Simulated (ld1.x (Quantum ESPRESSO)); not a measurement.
# An ultrasoft potential for Se, from input to tests

Task: generate the file, and judge it by its errors in other configurations, its logarithmic derivatives, its ghosts and its cutoff.

The numbers are computed with ld1.x (Quantum ESPRESSO) 7.5 (LDA (PW92), scalar-relativistic, spin-unpolarised reference atom).

### Step 1. Settings

The settings as typed:

```
element                 : selenium (Se, Z = 34)
type                    : ultrasoft
frozen core             : [Ar]
valence charge          : 16
reference configuration : 3d10 4s2 4p4
partial waves           : 4s (bound): rcut 1.60, rcutus 1.85 bohr; 4s channel at -0.45 Ry: rcut 1.60, rcutus 1.85 bohr; 4p (bound): rcut 1.40, rcutus 1.80 bohr; 4p channel at 0.9 Ry: rcut 1.40, rcutus 1.80 bohr; 3d (bound): rcut 0.50, rcutus 0.60 bohr; 3d channel at 0.25 Ry: rcut 0.50, rcutus 0.60 bohr
local potential         : all-electron potential smoothed inside 1.25 bohr (lloc = -1)
core correction         : a·sin(br)/r model core inside 0.40 bohr
augmentation charge     : PSQ, inside the norm-conserving radii
```

An earlier all-electron run gives the scale for the radii.

All-electron outer shells of the reference configuration (LDA (PW92), scalar-relativistic, ld1.x):

```
shell  level (eV)  outermost node (bohr)  outermost maximum (bohr)
   3s     -212.67                   0.24                      0.50
   3p     -152.70                   0.21                      0.50
   3d      -53.39                      –                      0.45
   4s      -17.48                   0.70                      1.51
   4p       -6.66                   0.74                      1.80
```

### Step 2. The generation run

Se.in

```
 &input
   title='Se', zed=34., rel=1, dft='PW', iswitch=3,
   config='[Ar] 3d10 4s2 4p4',
   nld=3, rlderiv=2.00, eminld=-6.0, emaxld=5.0, deld=0.02
 /
 &inputp
   pseudotype=3, tm=.true., lloc=-1, rcloc=1.25,
   nlcc=.true., rcore=0.40,
   which_augfun='PSQ', rmatch_augfun_nc=.true.,
   file_pseudopw='Se.UPF', file_wfcaegen='ae.wfc', file_wfcncgen='nc.wfc', file_beta='beta', file_chi='chi', file_wfcusgen='us.wfc'
 /
6
4S  1  0   2.00   0.00  1.60  1.85  0.0
4S  1  0   0.00  -0.45  1.60  1.85  0.0
4P  2  1   4.00   0.00  1.40  1.80  0.0
4P  2  1   0.00   0.90  1.40  1.80  0.0
3D  3  2  10.00   0.00  0.50  0.60  0.0
3D  3  2   0.00   0.25  0.50  0.60  0.0
 &test
   configts(1)='3d10 4s2 4p4'
 /
```

Started as:

```
$ ld1.x < Se.in > Se.out
```

What the program wrote to Se.out (without the banner and most projector matrices):

```text
     Program LD1 v.7.5
     --------------------------- All-electron run ----------------------------

     Se
     scalar relativistic calculation

     atomic number is 34.00
     dft =PW   lsd =0 sic =0 latt =0  beta=0.20 tr2=1.0E-14
     Exchange-correlation= PW
                           (   1   4   0   0   0   0   0)
     mesh =1211 r(mesh) =  99.34906 a.u. xmin = -7.00 dx = 0.01250
     1 Ry =  13.60569312 eV, c = 137.03599908

     n l     nl                  e(Ry)          e(Ha)          e(eV)
     1 0     1S 1( 2.00)      -917.5321      -458.7661    -12483.6608
     2 0     2S 1( 2.00)      -117.9437       -58.9718     -1604.7055
     2 1     2P 1( 6.00)      -103.8475       -51.9237     -1412.9170
     3 0     3S 1( 2.00)       -15.6306        -7.8153      -212.6650
     3 1     3P 1( 6.00)       -11.2234        -5.6117      -152.7025
     3 2     3D 1(10.00)        -3.9239        -1.9620       -53.3874
     4 0     4S 1( 2.00)        -1.2850        -0.6425       -17.4832
     4 1     4P 1( 4.00)        -0.4892        -0.2446        -6.6554

     final scf error:  5.9E-15 reached in  25 iterations

     Etot =   -4853.578345 Ry,   -2426.789173 Ha,  -66036.297513 eV

     Ekin =    4950.969606 Ry,    2475.484803 Ha,   67361.373120 eV
     Encl =  -11707.502809 Ry,   -5853.751405 Ha, -159288.690459 eV
     Eh   =    2072.112906 Ry,    1036.056453 Ha,   28192.532311 eV
     Exc  =    -169.158048 Ry,     -84.579024 Ha,   -2301.512486 eV

     normalization and overlap integrals

     s(1S/1S) =  1.000000  <r> =   0.0441  <r2> =    0.0026  r(max) =   0.0287
     s(2S/2S) =  1.000000  <r> =   0.1962  <r2> =    0.0454  r(max) =   0.1651
     s(2P/2P) =  1.000000  <r> =   0.1713  <r2> =    0.0359  r(max) =   0.1318
     s(3S/3S) =  1.000000  <r> =   0.5752  <r2> =    0.3812  r(max) =   0.5021
     s(3P/3P) =  1.000000  <r> =   0.5904  <r2> =    0.4093  r(max) =   0.5021
     s(3D/3D) =  1.000000  <r> =   0.6311  <r2> =    0.4989  r(max) =   0.4487
     s(4S/4S) =  1.000000  <r> =   1.7888  <r2> =    3.6847  r(max) =   1.5085
     s(4P/4P) =  1.000000  <r> =   2.2971  <r2> =    6.2498  r(max) =   1.7970

     ------------------------ End of All-electron run ------------------------

     --------------------- Generating US pseudopotential ---------------------

      Generating local potential from pseudized AE potential:
      Matching radius rcloc =   1.2500

      Local pseudo, rcloc= 1.251 Estimated cut-off energy=    15.71 Ry

      Computing core charge for nlcc:

       r > 0.40 : true rho core
       r < 0.40 : rho core = a sin(br)/r    a=  38.15  b=   4.20

      Integrated core pseudo-charge :   9.18
      Wfc-us  4S rcutus= 1.866  Estimated cut-off energy=    13.73 Ry
      Wfc-us  4S rcutus= 1.866  Estimated cut-off energy=    15.77 Ry
      Wfc-us  4P rcutus= 1.820  Estimated cut-off energy=    22.65 Ry
      Wfc-us  4P rcutus= 1.820  Estimated cut-off energy=    25.47 Ry
      Wfc-us  3D rcutus= 0.606  Estimated cut-off energy=   308.97 Ry
      Wfc-us  3D rcutus= 0.606  Estimated cut-off energy=   324.38 Ry

     Q pseudized with Bessel functions
     Expected ecutrho=    1966.0554 due to l1=  2   l2=  2

     ------------------- End of pseudopotential generation -------------------

     [... the all-electron block is printed once more ...]


     Computing logarithmic derivative in   1.99852
     Computing logarithmic derivative in   1.99852
     Computing the partial wave expansion
     R is outside the sphere for l=    0 j= 0.00
     R is outside the sphere for l=    0 j= 0.00
     R is outside the sphere for l=    1 j= 0.00
     R is outside the sphere for l=    1 j= 0.00
     R is outside the sphere for l=    2 j= 0.00
     R is outside the sphere for l=    2 j= 0.00

     ---------------------- Testing the pseudopotential ----------------------

     Se
     scalar relativistic calculation

     atomic number is 34.00   valence charge is 16.00
     dft =PW   lsd =0 sic =0 latt =0  beta=0.20 tr2=1.0E-14
     mesh =1211 r(mesh) =  99.34906 xmin = -7.00 dx = 0.01250

     n l     nl             e AE (Ry)        e PS (Ry)    De AE-PS (Ry)
     3 2     3D   1(10.00)       -3.92390       -3.92391        0.00000
     1 0     4S   1( 2.00)       -1.28499       -1.28499        0.00000
     2 1     4P   1( 4.00)       -0.48916       -0.48917        0.00000

     eps = 9.8E-17  iter =  6

     Etot =   -4853.578345 Ry,   -2426.789173 Ha,  -66036.297513 eV
     Etotps =  -292.361502 Ry,    -146.180751 Ha,   -3977.780877 eV

     Ekin =     273.976350 Ry,     136.988175 Ha,    3727.638148 eV
     Encl =    -588.751160 Ry,    -294.375580 Ha,   -8010.367608 eV
     Ehrt =     230.832492 Ry,     115.416246 Ha,    3140.636047 eV
     Ecxc =     -62.614770 Ry,     -31.307385 Ha,    -851.917341 eV
     (Ecc =     -22.830505 Ry,     -11.415253 Ha,    -310.624850 eV)
     Epseu=    -145.804415 Ry,     -72.902207 Ha,   -1983.770123 eV

     ---------------------- End of pseudopotential test ----------------------
```

Run time: 2 s. Hardware: 1 thread of Neoverse-V1, shared host. (Generation and the later configuration tests together.)

Partial waves on a coarse radial grid (AE all-electron, PS pseudo):

```tsv
r (bohr)	3d AE	3d PS	4p AE	4p PS
0.093	0.1860	0.0463	0.1910	0.0067
0.185	0.6347	0.2998	0.0596	0.0262
0.278	1.0113	0.7315	-0.1665	0.0578
0.370	1.2044	1.0998	-0.2947	0.0996
0.463	1.2486	1.2416	-0.3079	0.1502
0.555	1.1990	1.2001	-0.2401	0.2065
0.648	1.1002	1.1002	-0.1273	0.2672
0.740	0.9828	0.9828	0.0014	0.3285
0.833	0.8608	0.8608	0.1319	0.3896
0.925	0.7455	0.7455	0.2520	0.4472
1.018	0.6388	0.6388	0.3594	0.5010
1.110	0.5447	0.5447	0.4500	0.5488
1.203	0.4613	0.4613	0.5256	0.5908
1.295	0.3899	0.3899	0.5853	0.6258
1.388	0.3279	0.3279	0.6318	0.6546
1.480	0.2757	0.2757	0.6655	0.6768
1.573	0.2309	0.2309	0.6889	0.6933
1.665	0.1934	0.1934	0.7028	0.7040
1.758	0.1615	0.1615	0.7091	0.7091
1.850	0.1350	0.1350	0.7087	0.7087
1.943	0.1126	0.1126	0.7030	0.7030
2.035	0.0939	0.0939	0.6930	0.6930
2.128	0.0782	0.0782	0.6793	0.6793
2.220	0.0652	0.0652	0.6631	0.6631
2.313	0.0542	0.0542	0.6445	0.6445
2.405	0.0452	0.0452	0.6245	0.6245
```

### Step 3. Testing the new file in other configurations

Se.test.in

```
 &input
   title='Se', zed=34., rel=1, dft='PW', iswitch=2,
   config='[Ar] 3d10 4s2 4p4'
 /
 &test
   file_pseudo='Se.UPF', nconf=10,
   configts(1)='3d10 4s2 4p4',
   configts(2)='3d10 4s2 4p3',
   configts(3)='3d10 4s2 4p2',
   configts(4)='3d10 4s2 4p1',
   configts(5)='3d10 4s0 4p6',
   configts(6)='3d10 4s1 4p5',
   configts(7)='3d9 4s2 4p4',
   configts(8)='3d10 4s2 4p4.3',
   configts(9)='3d10 4s2 4p4', lsdts(9)=1,
   configts(10)='3d10 4s2 4p3', lsdts(10)=1
 /
```

Started as:

```
$ ld1.x < Se.test.in > Se.test.out
```

Se.test.out, the pseudopotential blocks, each with the warnings that came before it:

```text
     ---------------------- Testing the pseudopotential ----------------------

     Se
     scalar relativistic calculation

     atomic number is 34.00   valence charge is 16.00
     dft =PW   lsd =0 sic =0 latt =0  beta=0.20 tr2=1.0E-14
     mesh =1211 r(mesh) =  99.34906 xmin = -7.00 dx = 0.01250

     n l     nl             e AE (Ry)        e PS (Ry)    De AE-PS (Ry)
     3 2     3D   1(10.00)       -3.92390       -3.92391        0.00000
     1 0     4S   1( 2.00)       -1.28499       -1.28499        0.00000
     2 1     4P   1( 4.00)       -0.48916       -0.48917        0.00000

     eps = 1.2E-17  iter =  6

     Etot =   -4853.578345 Ry,   -2426.789173 Ha,  -66036.297513 eV
     Etotps =  -292.361502 Ry,    -146.180751 Ha,   -3977.780878 eV

     Ekin =     273.976350 Ry,     136.988175 Ha,    3727.638146 eV
     Encl =    -588.751160 Ry,    -294.375580 Ha,   -8010.367608 eV
     Ehrt =     230.832492 Ry,     115.416246 Ha,    3140.636048 eV
     Ecxc =     -62.614770 Ry,     -31.307385 Ha,    -851.917341 eV
     (Ecc =     -22.830505 Ry,     -11.415253 Ha,    -310.624850 eV)
     Epseu=    -145.804415 Ry,     -72.902207 Ha,   -1983.770122 eV

     ---------------------- End of pseudopotential test ----------------------

     ---------------------- Testing the pseudopotential ----------------------

     Se
     [...]
     n l     nl             e AE (Ry)        e PS (Ry)    De AE-PS (Ry)
     3 2     3D   1(10.00)       -4.69557       -4.69723        0.00166
     1 0     4S   1( 2.00)       -1.99031       -1.99031       -0.00001
     2 1     4P   1( 3.00)       -1.14542       -1.14544        0.00002

     eps = 5.7E-15  iter = 13

     Etot =   -4852.769589 Ry,   -2426.384795 Ha,  -66025.293826 eV
     Etotps =  -291.552611 Ry,    -145.776306 Ha,   -3966.775355 eV
     dEtot_ae =       0.808756 Ry
     dEtot_ps =       0.808891 Ry,   Delta E=      -0.000135 Ry

     [...]
     ---------------------- End of pseudopotential test ----------------------

     ---------------------- Testing the pseudopotential ----------------------

     Se
     [...]
     n l     nl             e AE (Ry)        e PS (Ry)    De AE-PS (Ry)
     3 2     3D   1(10.00)       -5.59418       -5.59773        0.00354
     1 0     4S   1( 2.00)       -2.78630       -2.78634        0.00004
     2 1     4P   1( 2.00)       -1.88919       -1.88930        0.00010

     eps = 4.4E-15  iter = 12

     Etot =   -4851.258877 Ry,   -2425.629438 Ha,  -66004.739535 eV
     Etotps =  -290.041597 Ry,    -145.020798 Ha,   -3946.216957 eV
     dEtot_ae =       2.319469 Ry
     dEtot_ps =       2.319905 Ry,   Delta E=      -0.000437 Ry

     [...]
     ---------------------- End of pseudopotential test ----------------------

     Warning: n=3, l=2 expected 0 nodes, found 1
     ---------------------- Testing the pseudopotential ----------------------

     Se
     [...]
     n l     nl             e AE (Ry)        e PS (Ry)    De AE-PS (Ry)
     3 2     3D   1(10.00)       -6.59766       -6.60303        0.00537  !
     1 0     4S   1( 2.00)       -3.65172       -3.65188        0.00017
     2 1     4P   1( 1.00)       -2.70093       -2.70121        0.00029

     eps = 7.9E-17  iter = 17

     Etot =   -4848.969198 Ry,   -2424.484599 Ha,  -65973.586869 eV
     Etotps =  -287.751368 Ry,    -143.875684 Ha,   -3915.056803 eV
     dEtot_ae =       4.609147 Ry
     dEtot_ps =       4.610134 Ry,   Delta E=      -0.000987 Ry

     [...]
     ---------------------- End of pseudopotential test ----------------------

     ---------------------- Testing the pseudopotential ----------------------

     Se
     [...]
     n l     nl             e AE (Ry)        e PS (Ry)    De AE-PS (Ry)
     3 2     3D   1(10.00)       -4.14913       -4.12893       -0.02020  !
     1 0     4S   1( 0.00)       -1.40336       -1.40465        0.00129
     2 1     4P   1( 6.00)       -0.57560       -0.57563        0.00004

     eps = 8.1E-15  iter = 12

     Etot =   -4851.954000 Ry,   -2425.977000 Ha,  -66014.197177 eV
     Etotps =  -290.735875 Ry,    -145.367937 Ha,   -3955.663094 eV
     dEtot_ae =       1.624345 Ry
     dEtot_ps =       1.625627 Ry,   Delta E=      -0.001282 Ry

     [...]
     ---------------------- End of pseudopotential test ----------------------

     ---------------------- Testing the pseudopotential ----------------------

     Se
     [...]
     n l     nl             e AE (Ry)        e PS (Ry)    De AE-PS (Ry)
     3 2     3D   1(10.00)       -4.03921       -4.02961       -0.00960  !
     1 0     4S   1( 1.00)       -1.34619       -1.34676        0.00058
     2 1     4P   1( 5.00)       -0.53376       -0.53376       -0.00001

     eps = 7.7E-15  iter = 11

     Etot =   -4852.774145 Ry,   -2426.387072 Ha,  -66025.355808 eV
     Etotps =  -291.556977 Ry,    -145.778488 Ha,   -3966.834751 eV
     dEtot_ae =       0.804201 Ry
     dEtot_ps =       0.804525 Ry,   Delta E=      -0.000325 Ry

     [...]
     ---------------------- End of pseudopotential test ----------------------

     ---------------------- Testing the pseudopotential ----------------------

     Se
     [...]
     n l     nl             e AE (Ry)        e PS (Ry)    De AE-PS (Ry)
     3 2     3D   1( 9.00)       -5.58250       -5.61899        0.03649  !
     1 0     4S   1( 2.00)       -2.18994       -2.18349       -0.00645  !
     2 1     4P   1( 4.00)       -1.27952       -1.27979        0.00027

     eps = 2.8E-15  iter = 17

     Etot =   -4848.847474 Ry,   -2424.423737 Ha,  -65971.930736 eV
     Etotps =  -287.603909 Ry,    -143.801954 Ha,   -3913.050521 eV
     dEtot_ae =       4.730871 Ry
     dEtot_ps =       4.757593 Ry,   Delta E=      -0.026723 Ry

     [...]
     ---------------------- End of pseudopotential test ----------------------

     ---------------------- Testing the pseudopotential ----------------------

     Se
     [...]
     n l     nl             e AE (Ry)        e PS (Ry)    De AE-PS (Ry)
     3 2     3D   1(10.00)       -3.72285       -3.72246       -0.00040
     1 0     4S   1( 2.00)       -1.09649       -1.09650        0.00001
     2 1     4P   1( 4.30)       -0.31412       -0.31412        0.00000

     eps = 4.6E-16  iter =  9

     Etot =   -4853.698519 Ry,   -2426.849260 Ha,  -66037.932564 eV
     Etotps =  -292.481700 Ry,    -146.240850 Ha,   -3979.416254 eV
     dEtot_ae =      -0.120174 Ry
     dEtot_ps =      -0.120198 Ry,   Delta E=       0.000024 Ry

     [...]
     ---------------------- End of pseudopotential test ----------------------

     ---------------------- Testing the pseudopotential ----------------------

     Se
     [...]
     n l     nl             e AE (Ry)        e PS (Ry)    De AE-PS (Ry)
     3 2     3D   1( 5.00)       -3.92341       -3.92315       -0.00026
     1 0     4S   1( 1.00)       -1.32539       -1.32539       -0.00000
     2 1     4P   1( 3.00)       -0.52732       -0.52728       -0.00003
     3 2     3D   2( 5.00)       -3.90680       -3.90742        0.00062
     1 0     4S   2( 1.00)       -1.22498       -1.22506        0.00009
     2 1     4P   2( 1.00)       -0.43370       -0.43377        0.00007

     eps = 5.0E-15  iter = 10

     Etot =   -4853.624848 Ry,   -2426.812424 Ha,  -66036.930212 eV
     Etotps =  -292.407965 Ry,    -146.203982 Ha,   -3978.413032 eV
     dEtot_ae =      -0.046503 Ry
     dEtot_ps =      -0.046463 Ry,   Delta E=      -0.000040 Ry

     [...]
     ---------------------- End of pseudopotential test ----------------------

     ---------------------- Testing the pseudopotential ----------------------

     Se
     [...]
     n l     nl             e AE (Ry)        e PS (Ry)    De AE-PS (Ry)
     3 2     3D   1( 5.00)       -4.69062       -4.69207        0.00145
     1 0     4S   1( 1.00)       -2.05437       -2.05444        0.00007
     2 1     4P   1( 3.00)       -1.20788       -1.20785       -0.00002
     3 2     3D   2( 5.00)       -4.66170       -4.66474        0.00304
     1 0     4S   2( 1.00)       -1.87603       -1.87622        0.00019
     2 1     4P   2( 0.00)       -1.03481       -1.03500        0.00019

     eps = 2.8E-15  iter = 15

     Etot =   -4852.896852 Ry,   -2426.448426 Ha,  -66027.025324 eV
     Etotps =  -291.679733 Ry,    -145.839866 Ha,   -3968.504936 eV
     dEtot_ae =       0.681493 Ry
     dEtot_ps =       0.681769 Ry,   Delta E=      -0.000276 Ry

     [...]
     ---------------------- End of pseudopotential test ----------------------
```

Excitation and ionisation energies from 3d10 4s2 4p4, with the error of the potential. Spin-polarised rows fill open shells by Hund's rule and count from the unpolarised reference. A star marks tests that logged a warning.

```csv
valence configuration,charge,ΔE all-electron (eV),error AE − PS (meV)
3d10 4s2 4p3,+1,11.004,-1.8
3d10 4s2 4p2,+2,31.558,-5.9
3d10 4s2 4p1 *,+3,62.711,-13
3d10 4s0 4p6,0,22.100,-17
3d10 4s1 4p5,0,10.942,-4.4
3d9 4s2 4p4,+1,64.367,-364
3d10 4s2 4p4.3,-0.3,-1.635,+0.3
3d10 4s2 4p4 (spin-polarised),0,-0.633,-0.5
3d10 4s2 4p3 (spin-polarised),+1,9.272,-3.8
```

### Step 4. Scattering by logarithmic derivatives

Taken from the files of the generation run. The phase is arctan(r·u′/u) with u = r·R, unwrapped, with energies in Ry. A pole is an energy at which the radial function vanishes at the test radius. The pseudo phase is shifted by a multiple of π to meet the all-electron one at the reference energy. Levels narrower than the energy grid can be missing from the poles. The last column is the largest difference on the grid between −1 and +1 Ry.

| channel | radius (bohr) | reference (Ry) | poles AE | poles PS | window around the reference with phases within 0.05 rad (Ry) | largest difference near zero (rad) |
| --- | --- | --- | --- | --- | --- | --- |
| s | 2.00 | -1.28 | 0.86 | 0.85, 1.54 | below 1.5 | 0.001 |
| p | 2.00 | -0.49 | 2.48 | 2.48 | the whole range | 0.000 |
| d | 2.00 | -3.92 | -3.88 | -3.88 | the whole range | 0.000 |

Phases (rad) along the scan:

```tsv
E (Ry)	s AE	s PS	d AE	d PS
-6.00	1.317	1.317	1.362	1.362
-5.48	1.298	1.297	1.350	1.350
-4.96	1.272	1.272	1.333	1.333
-4.44	1.238	1.238	1.301	1.301
-3.92	1.191	1.190	-1.362	-1.362
-3.40	1.118	1.117	-1.794	-1.794
-2.88	0.991	0.991	-1.830	-1.830
-2.36	0.727	0.726	-1.860	-1.860
-1.84	0.077	0.077	-1.893	-1.893
-1.32	-0.799	-0.799	-1.935	-1.935
-0.80	-1.215	-1.215	-1.993	-1.993
-0.28	-1.397	-1.397	-2.079	-2.079
0.24	-1.495	-1.496	-2.219	-2.219
0.76	-1.560	-1.561	-2.479	-2.479
1.28	-1.608	-1.614	-2.996	-2.996
1.80	-1.648	-4.780	-3.696	-3.696
2.32	-1.685	-4.820	-4.150	-4.150
2.84	-1.721	-4.855	-4.378	-4.378
3.36	-1.760	-4.892	-4.506	-4.506
3.88	-1.806	-4.934	-4.587	-4.587
4.40	-1.863	-4.985	-4.645	-4.645
4.92	-1.942	-5.052	-4.689	-4.689
```

### Step 5. Cutoff and ghost test in a Bessel basis

A separate test, outside the generator: the pseudo-atom's Hamiltonian at the reference potential is diagonalised in spherical Bessel functions j_l(qr) that vanish at 20 bohr, with q² up to the cutoff.

All-electron valence levels (Ry): 4s -1.2850, 4p -0.4892, 3d -3.9239. The lowest levels of each channel (Ry) by cutoff; the last column sums, over occupied levels, occupation times the distance from the level at 400 Ry. A positive value at high cutoff is not a bound level.

```tsv
cutoff (Ry)	s #1	p #1	d #1	f #1	Σ f·Δε (mRy)
8	-1.2847	-0.4766	0.0661	0.1165	39934.0
18	-1.2849	-0.4888	0.0574	0.1165	39797.3
35	-1.2850	-0.4892	-0.0782	0.1165	38440.3
55	-1.2850	-0.4892	-0.4813	0.1165	34409.0
90	-1.2850	-0.4892	-1.5170	0.1165	24051.9
140	-1.2850	-0.4892	-3.0427	0.1165	8795.0
230	-1.2850	-0.4892	-3.8796	0.1165	426.0
400	-1.2850	-0.4892	-3.9222	0.1165	0.0
```

The sum stays within 10 mRy only somewhere over 300 Ry and within 1 mRy only somewhere over 300 Ry. The sum leaves out empty levels, which can need more. Ghost test: no level below the all-electron spectrum of its channel (s, p, d, f tested).

### Step 6. What came out

| quantity | value |
| --- | --- |
| cutoffs for 10 and 1 mRy, occupied levels | over 300 Ry and over 300 Ry |
| bound ghosts | none found |
| largest test error (AE − PS), unpolarised tests | -364 meV, for 3d9 4s2 4p4 |
| largest phase difference near zero energy, channels read | 0.001 rad |
| lowest eigenvalue of the overlap (Bessel basis) | 0.284 (s) |
| density cutoff estimated by the generator | 1966 Ry |

By total energies transferability is poor: the largest error is 364 meV on 64.4 eV, for 3d9 4s2 4p4. That test lies far up in energy; among those under 40 eV, nearer to bonding, the largest error is 17 meV. The potential is very hard: the looser tolerance needs over 300 Ry. The slowest occupied level is 3d: taken alone it needs over 300 Ry to come within 1 mRy, against 15 Ry for 4p. The Bessel-basis test finds no level below the valence levels. Near zero energy the phases of the channels with partial waves agree within 0.001 rad. The pseudo curves have a pole with no partner nearby in the atom's: s at 1.54 Ry. At positive energy that is a spurious or a displaced resonance. All of this concerns the isolated atom, not yet a solid.
